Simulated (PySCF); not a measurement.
# WO3 (tungsten trioxide): levels of theory compared

We compute a comparison of 6 runs (B3LYP/def2-SVPD, BHLYP/def2-SVPD, CAM-B3LYP/def2-SVPD, PBE/def2-SVPD, SVWN5/def2-SVPD, r2SCAN/def2-SVPD) of WO3 (tungsten trioxide). 

The results are computed with PySCF 2.14.0.

1 further run of the same task is left out (set aside as unsound or not needed). Runs told in other sessions of the task aren't counted.

### Step 1. The molecule

The species is WO3 (4 atoms), meant as a singlet with charge 0. As SMILES, `[O]=[W](=[O])=[O]`. The coordinates come from a PBE0-D4/def2-TZVP relaxation.

Bond lengths: O1–W2 1.716 Å, W2–O3 1.716 Å, W2–O4 1.716 Å. Angles: O1–W2–O3 107.5°, O1–W2–O4 107.5°, O3–W2–O4 107.5°.

### Step 2. The energy at B3LYP/def2-SVPD (core potential) (run 1)

Input file calc.py:

```python
# [O]=[W](=[O])=[O]
from pyscf import gto, dft

system = gto.M(
    atom='O -0.237500 0.265200 1.555000; W -0.366400 -0.283700 -0.065200; O 1.071700 -1.143300 -0.433900; O -0.412200 1.101500 -1.076300',
    spin=0,
    verbose=3,
    basis='def2-svpd',
    ecp={'W': 'def2-svp'},
    max_memory=1860,
)

ks = dft.RKS(system)
ks.xc = 'b3lyp'
ks.conv_tol = 1e-10
ks.grids.level = 5
ks.kernel()
if not ks.converged:
    ks = ks.newton().run(ks.mo_coeff, ks.mo_occ)

energy = ks.e_tot
print('E = %.10f Eh' % energy)
```

Run with:

```bash
OMP_NUM_THREADS=1 python calc.py
```

Log:

```text
converged SCF energy = -292.692050912977
E = -292.6920509130 Eh
```

Run time: 28 s. Hardware: 1 thread of Arm Neoverse N1, shared host; peak memory 0.53 GiB.

### Step 3. A single-point energy at BHLYP/def2-SVPD (core potential) (run 2)

Input file start.xyz:

```xyz
4
O3W
O     -0.237500     0.265200     1.555000
W     -0.366400    -0.283700    -0.065200
O      1.071700    -1.143300    -0.433900
O     -0.412200     1.101500    -1.076300
```

Input file input.py:

```python
from pyscf import gto, dft

mol = gto.M(
    atom='start.xyz',
    verbose=4,
    spin=0,
    max_memory=1860,
    basis='def2-svpd',
    ecp={'W': 'def2-svp'},
)

mf = dft.RKS(mol)
mf.xc = 'bhandhlyp'
mf.grids.level = 5
mf.conv_tol = 1e-10
mf.kernel()
if not mf.converged:
    mf = mf.newton().run(mf.mo_coeff, mf.mo_occ)

etot = mf.e_tot
print('Final energy', etot)
```

Run with:

```bash
OMP_NUM_THREADS=1 python input.py
```

Log:

```text
PySCF version 2.14.0

[... 80 lines left out ...]
converged SCF energy = -292.381712845296
Final energy -292.3817128452961
```

It took 29 s on 1 thread of Arm Neoverse N1, shared host; peak memory 0.53 GiB.

Runs 3 to 5 aren't shown in full; the table further down has their settings and results.

### Step 4. The energy at r2SCAN/def2-SVPD (core potential) (run 6)

Input file calc.py:

```python
# [O]=[W](=[O])=[O]
from pyscf import gto, dft

mol = gto.Mole()
mol.atom = '''
O     -0.448810     0.501155     2.938524
W     -0.692396    -0.536115    -0.123210
O      2.025219    -2.160524    -0.819952
O     -0.778945     2.081533    -2.033912
'''
mol.unit = 'bohr'
mol.verbose = 4
mol.charge = 0
mol.max_memory = 1860
mol.basis = 'def2-svpd'
mol.ecp = {'W': 'def2-svp'}
mol.build()

mf = dft.RKS(mol)
mf.xc = 'r2scan'
mf.grids.level = 5
mf.conv_tol = 1e-10
mf.kernel()
if not mf.converged:
    mf = mf.newton().run(mf.mo_coeff, mf.mo_occ)

etot = mf.e_tot
print('E = %.10f Eh' % etot)
```

Run with:

```bash
OMP_NUM_THREADS=1 python calc.py
```

Log:

```text
PySCF version 2.14.0

[... 81 lines left out ...]
converged SCF energy = -292.612482685647
E = -292.6124826856 Eh
```

It took 55 s on 1 thread of Arm Neoverse N1, shared host; peak memory 0.56 GiB.

### Step 5. All runs side by side

```csv
run,level,energy (Eh),dipole moment (D),HOMO energy (eV),LUMO energy (eV),wall time
1,B3LYP/def2-SVPD (core potential),-292.692051,5.64,-8.83,-5.25,28 s
2,BHLYP/def2-SVPD (core potential),-292.381713,6.07,-10.64,-4.38,29 s
3,CAM-B3LYP/def2-SVPD (core potential),-292.537858,5.86,-10.50,-4.11,42 s
4,PBE/def2-SVPD (core potential),-292.521753,5.31,-7.48,-5.55,26 s
5,SVWN5/def2-SVPD (core potential),-291.018274,5.28,-7.73,-5.83,17 s
6,r2SCAN/def2-SVPD (core potential),-292.612483,5.58,-7.81,-5.37,55 s
```

### Step 6. Summary of results

```
            quantity          value
 run 6: total energy  -292.61248 Eh
run 6: dipole moment         5.58 D
  run 6: HOMO energy       -7.81 eV
  run 6: LUMO energy       -5.37 eV
run 6: HOMO–LUMO gap        2.45 eV
```

What this shows: The dipole moment (its size) runs from 5.28 D (SVWN5/def2-SVPD) to 6.07 D (BHLYP/def2-SVPD). The HOMO–LUMO gap runs from 1.90 eV (SVWN5/def2-SVPD) to 6.39 eV (CAM-B3LYP/def2-SVPD). Totals of different functionals can't be ranked against each other. All runs together took 3.3 min, the longest 55 s.
